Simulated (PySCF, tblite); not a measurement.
**pentafluoropropionyl chloride (C₃ClF₅O): geometry, infrared bands and NMR shifts**

What infrared bands and NMR shifts should pentafluoropropionyl chloride (C₃ClF₅O) (`O=C(Cl)C(F)(F)C(F)(F)F`) show?

Programs: tblite 0.8.0 and PySCF 2.14.0, with density-fitted response routines of our own. Each step states its level of theory. These are calculated values for one molecule in the gas phase, unless marked as measured. Atoms are numbered from 0 throughout.

## (1) The molecule as given

10 atoms, charge 0, multiplicity 1; geometry from: force field or distance geometry start.

Bonds of the start (Å): O0–C1 1.24, C1–Cl2 1.76, C1–C3 1.48, C3–F4 1.41, C3–F5 1.35, C3–C6 1.52, C6–F7 1.39, C6–F8 1.38, C6–F9 1.38.

## (2) Optimising the geometry with GFN2-xTB

What the job is given:

```
{"job": {"kind": "relax", "xc": "GFN2-xTB", "basis": "xTB"}, "charge": 0, "multiplicity": 1}
O      1.868200    -1.151600     0.891700
C      1.315600    -0.230400     0.267600
Cl     2.014800     1.382100     0.234500
C      0.052500    -0.445500    -0.473100
F     -0.354700    -1.753100    -0.152600
F      0.180400    -0.400600    -1.817500
C     -1.018500     0.471300     0.099300
F     -1.156000     0.141600     1.442700
F     -2.246100     0.198700    -0.475800
F     -0.647400     1.792100    -0.039400
```

Run with:

```bash
$ OMP_NUM_THREADS=1 python probes_run.py task.json out
```

One launch serves the whole session: the jobs run in the order shown.

Standard output:

```text
step      E/eV     max force
  0   -1051.59400    5.335
  1   -1051.80194    7.440
  2   -1052.06310    1.181
  3   -1052.10242    0.693
  4   -1052.14570    0.630
  5   -1052.15675    0.496
  6   -1052.17616    0.263
  7   -1052.18307    0.255
  8   -1052.19018    0.208
  9   -1052.19631    0.214
 10   -1052.20449    0.252
 11   -1052.21222    0.220
 12   -1052.21863    0.169
 13   -1052.22294    0.142
 14   -1052.22569    0.103
 15   -1052.22703    0.085
 16   -1052.22767    0.084
 17   -1052.22828    0.084
 18   -1052.22935    0.106
 19   -1052.23109    0.162
 20   -1052.23342    0.176
 21   -1052.23567    0.154
 22   -1052.23722    0.097
 23   -1052.23827    0.088
 24   -1052.23933    0.091
 25   -1052.24043    0.114
 26   -1052.24157    0.121
 27   -1052.24280    0.110
 28   -1052.24419    0.113
 29   -1052.24565    0.113
 30   -1052.24707    0.136
 31   -1052.24849    0.141
 32   -1052.24994    0.099
 33   -1052.25119    0.107
 34   -1052.25177    0.256
 35   -1052.25207    0.123
 36   -1052.25264    0.048
 37   -1052.25279    0.035
 38   -1052.25299    0.029
 39   -1052.25307    0.032
 40   -1052.25319    0.035
 41   -1052.25329    0.036
 42   -1052.25340    0.033
 43   -1052.25347    0.026
 44   -1052.25352    0.021
 45   -1052.25356    0.016
 46   -1052.25360    0.018
 47   -1052.25363    0.014
 48   -1052.25365    0.015
 49   -1052.25368    0.018
 50   -1052.25372    0.017
 51   -1052.25376    0.018
 52   -1052.25381    0.022
 53   -1052.25387    0.037
 54   -1052.25396    0.050
 55   -1052.25413    0.056
 56   -1052.25442    0.063
 57   -1052.25481    0.077
 58   -1052.25521    0.076
 59   -1052.25563    0.065
 60   -1052.25606    0.085
 61   -1052.25659    0.104
 62   -1052.25670    0.156
 63   -1052.25737    0.069
 64   -1052.25758    0.058
 65   -1052.25771    0.083
 66   -1052.25783    0.036
 67   -1052.25791    0.019
 68   -1052.25800    0.041
 69   -1052.25803    0.050
 70   -1052.25808    0.049
 71   -1052.25813    0.035
 72   -1052.25816    0.011
 73   -1052.25816    0.004
```

Relaxation path: (not every step is listed)

```csv
step,energy from step 0 (eV),largest force (eV/Å)
0,0.0000,5.3352
1,-0.2079,7.4397
2,-0.4691,1.1810
3,-0.5084,0.6934
4,-0.5517,0.6303
5,-0.5628,0.4958
6,-0.5822,0.2631
7,-0.5891,0.2551
8,-0.5962,0.2080
14,-0.6317,0.1029
20,-0.6394,0.1765
26,-0.6476,0.1210
32,-0.6559,0.0993
38,-0.6590,0.0285
44,-0.6595,0.0205
50,-0.6597,0.0166
56,-0.6604,0.0628
62,-0.6627,0.1558
68,-0.6640,0.0415
69,-0.6640,0.0501
70,-0.6641,0.0494
71,-0.6641,0.0347
72,-0.6642,0.0108
73,-0.6642,0.0045
```

Distances of close pairs at the start and the end, largest changes first:

```csv
bond,before (Å),after (Å),change (Å)
C1–C3,1.480,1.553,+0.073
O0–C1,1.242,1.181,-0.061
C6–F7,1.390,1.329,-0.061
C3–F4,1.407,1.346,-0.061
C6–F8,1.383,1.325,-0.058
C6–F9,1.379,1.333,-0.046
C3–C6,1.522,1.561,+0.039
C1–Cl2,1.758,1.723,-0.035
```

The final coordinates are the input of the step that follows.

## (3) Vibrational analysis with GFN2-xTB

What the job is given:

```
{"job": {"kind": "ir", "xc": "GFN2-xTB", "basis": "xTB"}, "charge": 0, "multiplicity": 1}
O      1.690558    -0.881225     1.282435
C      1.386388    -0.235356     0.341606
Cl     2.308473     1.074866    -0.292255
C      0.070761    -0.449533    -0.455144
F     -0.277923    -1.748720    -0.420881
F      0.200367    -0.106729    -1.749243
C     -1.085092     0.391778     0.171792
F     -1.271701     0.056819     1.444191
F     -2.225717     0.212493    -0.477560
F     -0.787231     1.690261     0.132532
```

Standard output:

```text
mode    cm-1     km/mol
  1      21.4      0.55
  2      40.8      0.44
  3     108.2      1.68
  4     162.6      5.94
  5     184.7      0.19
  6     243.4      2.59
  7     289.4      1.05
  8     332.7      0.29
  9     352.8      5.73
 10     438.9      1.95
 11     465.0     31.07
 12     503.1     19.59
 13     519.1     19.42
 14     547.9      9.02
 15     644.2      4.73
 16     683.9     47.10
 17     808.7    158.11
 18     953.8     41.59
 19    1092.0    211.67
 20    1107.5     13.48
 21    1116.9    371.73
 22    1130.9    240.28
 23    1177.4     75.55
 24    1824.1    360.21
```

Which atoms move in the most intense modes:

```csv
cm⁻¹,km/mol,atoms
684,47.1,"F7 22 %, F9 18 %, C6 14 %, F5 12 %"
809,158.1,C1 63 %
954,41.6,"C3 59 %, C1 20 %"
1092,211.7,"C6 39 %, C3 31 %, F9 11 %, F4 11 %"
1117,371.7,"C6 48 %, C3 23 %, F7 13 %"
1131,240.3,"C6 71 %, F8 17 %"
1177,75.5,"C3 48 %, C6 30 %"
1824,360.2,"C1 58 %, O0 42 %"
```

## (4) Chemical shifts: PBE0/pcSseg-1

The job, as its differences from that of step 3:

```diff
@@ -1,2 +1,2 @@
-{"job": {"kind": "ir", "xc": "GFN2-xTB", "basis": "xTB"}, "charge": 0, "multiplicity": 1}
+{"job": {"kind": "nmr", "xc": "PBE0", "basis": "pcSseg-1"}, "charge": 0, "multiplicity": 1}
 O      1.690558    -0.881225     1.282435
```

Level: GIAO PBE0/pcSseg-1 NMR shielding, non-relativistic, gas phase.

Standard output:

```text
coarse grid: 11400 points
cycle   1  E = -1147.5963959609  dE =  2.010e+00  |g| = 1.403e+00  |ddm| = 2.963e+00
cycle   2  E = -1146.5229507921  dE =  1.073e+00  |g| = 2.882e+00  |ddm| = 2.446e+00
cycle   3  E = -1147.9256516816  dE = -1.403e+00  |g| = 3.436e-01  |ddm| = 1.861e+00
cycle   4  E = -1147.9429936378  dE = -1.734e-02  |g| = 1.737e-01  |ddm| = 3.580e-01
cycle   5  E = -1147.9482198363  dE = -5.226e-03  |g| = 2.255e-02  |ddm| = 1.202e-01
cycle   6  E = -1147.9483028144  dE = -8.298e-05  |g| = 8.978e-03  |ddm| = 1.846e-02
cycle   7  E = -1147.9483167315  dE = -1.392e-05  |g| = 2.227e-03  |ddm| = 6.961e-03
cycle   8  E = -1147.9483174878  dE = -7.562e-07  |g| = 5.423e-04  |ddm| = 1.741e-03
final grid: 114600 points
cycle   9  E = -1148.0497678872  dE = -4.365e-05  |g| = 1.172e-02  |ddm| = 2.219e-02
cycle  10  E = -1148.0496922162  dE =  7.567e-05  |g| = 2.365e-02  |ddm| = 2.060e-02
cycle  11  E = -1148.0497905884  dE = -9.837e-05  |g| = 1.857e-03  |ddm| = 1.490e-02
cycle  12  E = -1148.0497911307  dE = -5.424e-07  |g| = 5.325e-04  |ddm| = 1.403e-03
cycle  13  E = -1148.0497911705  dE = -3.971e-08  |g| = 7.773e-05  |ddm| = 3.320e-04
cycle  14  E = -1148.0497911711  dE = -6.560e-10  |g| = 4.347e-05  |ddm| = 9.524e-05
cycle  15  E = -1148.0497911715  dE = -4.109e-10  |g| = 6.595e-06  |ddm| = 4.066e-05
converged SCF energy = -1148.0497911715

GIAO shielding tensors (ppm)
atom      isotropic    diamagn.    paramagn.     s11        s22        s33       span
  0 O     -295.397     395.091    -690.488   -747.558   -430.791    292.157   1039.715
  1 C       11.501     251.570    -240.069    -94.570     55.793     73.280    167.850
  2 Cl     481.964    1145.143    -663.179     42.393    528.275    875.223    832.830
  3 C       71.933     241.506    -169.573     52.007     75.628     88.164     36.158
  4 F      309.429     470.696    -161.266    222.122    344.812    361.353    139.231
  5 F      303.235     470.726    -167.490    200.005    347.700    362.001    161.996
  6 C       59.783     240.750    -180.967     48.868     63.406     67.074     18.205
  7 F      262.705     472.214    -209.509    189.407    261.781    336.926    147.519
  8 F      269.535     469.672    -200.136    198.326    261.388    348.891    150.565
  9 F      259.533     472.301    -212.768    188.940    255.879    333.781    144.840
```

It took 24 s on 1 thread of Arm Neoverse V2, shared host; peak memory 0.76 GiB.

The references, computed at this level on geometries of the same kind, shield at (ppm): ¹³C TMS 186.9, ¹⁹F CFCl3 170.9, ¹⁷O H2O 336.1, ³⁵Cl HCl 950. Their shielding less the atom's gives the shift. The references are single molecules in the gas phase, so shifts against H2O, NH3 or PH3 are not on the usual liquid scales. Atoms listed in one row are averaged.

```csv
atoms,environment,σ (ppm),δ (ppm),δ scaled to CDCl3
C1,carbonyl carbon,11.5,175.4,169.3
C6,CF3 carbon,59.8,127.1,122.2
C3,"fully substituted sp3 carbon bonded to 2 F, α to a carbonyl",71.9,115.0,110.3
O0,carbonyl oxygen,-295.4,631.5,–
Cl2,chlorine bonded to C,482,468,–
"F7, F8, F9",fluorine of a CF3 group,263.9,-93.0,–
"F4, F5",fluorine of a CF2 group,306.3,-135.4,–
```

The scaled column applies a straight-line fit of computed shieldings to shifts measured in CDCl3, with any fitted terms for Cl, Br or S neighbours, and one for carbons that bear F (root-mean-square error 0.16 ppm for H, 1.9 ppm for C).

Charges from the same density, by scheme (e):

```csv
atoms,Mulliken,IAO,Hirshfeld,ESP fit
O0,-0.25,-0.30,-0.17,-0.33
C1,0.23,0.31,0.15,0.43
Cl2,-0.01,0.01,0.00,-0.06
C3,0.45,0.49,0.15,0.25
"F4, F5",-0.25,-0.26,-0.08,-0.14
C6,0.81,0.79,0.24,0.31
"F7, F8, F9",-0.24,-0.26,-0.08,-0.11
```

Mayer bond orders: O0–C1 2.10, C1–Cl2 1.03, C1–C3 0.83, C3–F4 0.98, C3–F5 0.99, C3–C6 0.88, C6–F7 1.03, C6–F8 1.04, C6–F9 1.02.

Orbitals, density, ELF and potential are computed afterwards from the orbital file.

Frontier orbitals at PBE0/pcSseg-1, with the share of their density that lies nearest to each atom:

```csv
orbital,energy (eV),lies on
HOMO,-9.61,O0 55 %; Cl2 19 %; C3 9 %
LUMO,-2.50,C1 44 %; O0 31 %; Cl2 10 %
```

ELF in a plane through or near 4 of the atoms.

Values, 10 rows by 14 columns:
```
0.00 0.00 0.00 0.00 0.00 0.00 0.00 0.00 0.00 0.00 0.00 0.00 0.00 0.00
0.00 0.00 0.00 0.02 0.06 0.03 0.00 0.00 0.00 0.00 0.00 0.00 0.00 0.00
0.00 0.01 0.20 0.52 0.72 0.63 0.02 0.11 0.31 0.21 0.01 0.00 0.00 0.00
0.00 0.21 0.79 0.46 0.67 0.86 0.04 0.53 0.83 0.50 0.01 0.01 0.00 0.00
0.00 0.16 0.69 0.82 0.73 0.48 0.13 0.19 0.38 0.36 0.80 0.51 0.02 0.00
0.00 0.00 0.04 0.09 0.57 0.74 0.70 0.50 0.76 0.71 0.53 0.62 0.03 0.00
0.00 0.00 0.00 0.10 0.36 0.14 0.39 0.69 0.12 0.09 0.55 0.19 0.00 0.00
0.00 0.00 0.00 0.01 0.02 0.07 0.82 0.83 0.70 0.02 0.00 0.00 0.00 0.00
0.00 0.00 0.00 0.00 0.00 0.00 0.11 0.13 0.05 0.00 0.00 0.00 0.00 0.00
0.00 0.00 0.00 0.00 0.00 0.00 0.00 0.00 0.00 0.00 0.00 0.00 0.00 0.00
```
The map spans 9.7 Å across and 8.7 Å up, centred on the molecule. Atoms in the plane (x, y in Å): Cl2 (-2.1, 1.4), C3 (-0.1, -0.4), F4 (0.1, -1.7), F8 (2.3, 0.0).

On the surface of density 0.002 e/bohr³ the electrostatic potential runs from -0.75 V near O0 to 1.71 V near C1.

## (5) Outcome

```
                                 quantity                    value
strongest single infrared mode (GFN2-xTB)    1117 cm⁻¹, 372 km/mol
             zero-point energy (GFN2-xTB)            21.1 kcal/mol
   ¹³C shifts against TMS (PBE0/pcSseg-1)  175.4, 127.1, 115.0 ppm
   ¹⁷O shifts against H2O (PBE0/pcSseg-1)                631.5 ppm
  ³⁵Cl shifts against HCl (PBE0/pcSseg-1)                  468 ppm
 ¹⁹F shifts against CFCl3 (PBE0/pcSseg-1)        -93.0, -135.4 ppm
    surface potential, least and greatest       -0.75 V and 1.71 V
```

**Reading.** Relaxing lowered the energy by 0.664 eV in 73 steps; the bonded pair that moved most is C1–C3, from 1.480 to 1.553 Å. No mode is imaginary among the 24: a minimum at this level. The strongest single mode, at 1117 cm⁻¹, moves mainly C6 and C3. GFN2-xTB is a fitted tight-binding method: band positions and strengths are rough. Its intensities can rank the bands wrongly. At PBE0/pcSseg-1: The widest tensor belongs to O0: span 1040 ppm, with a paramagnetic part of -690 ppm. At PBE0/pcSseg-1, counted by nearest atom on the grid, the HOMO lies on O0 55 %; Cl2 19 %, the LUMO on C1 44 %; O0 31 %.
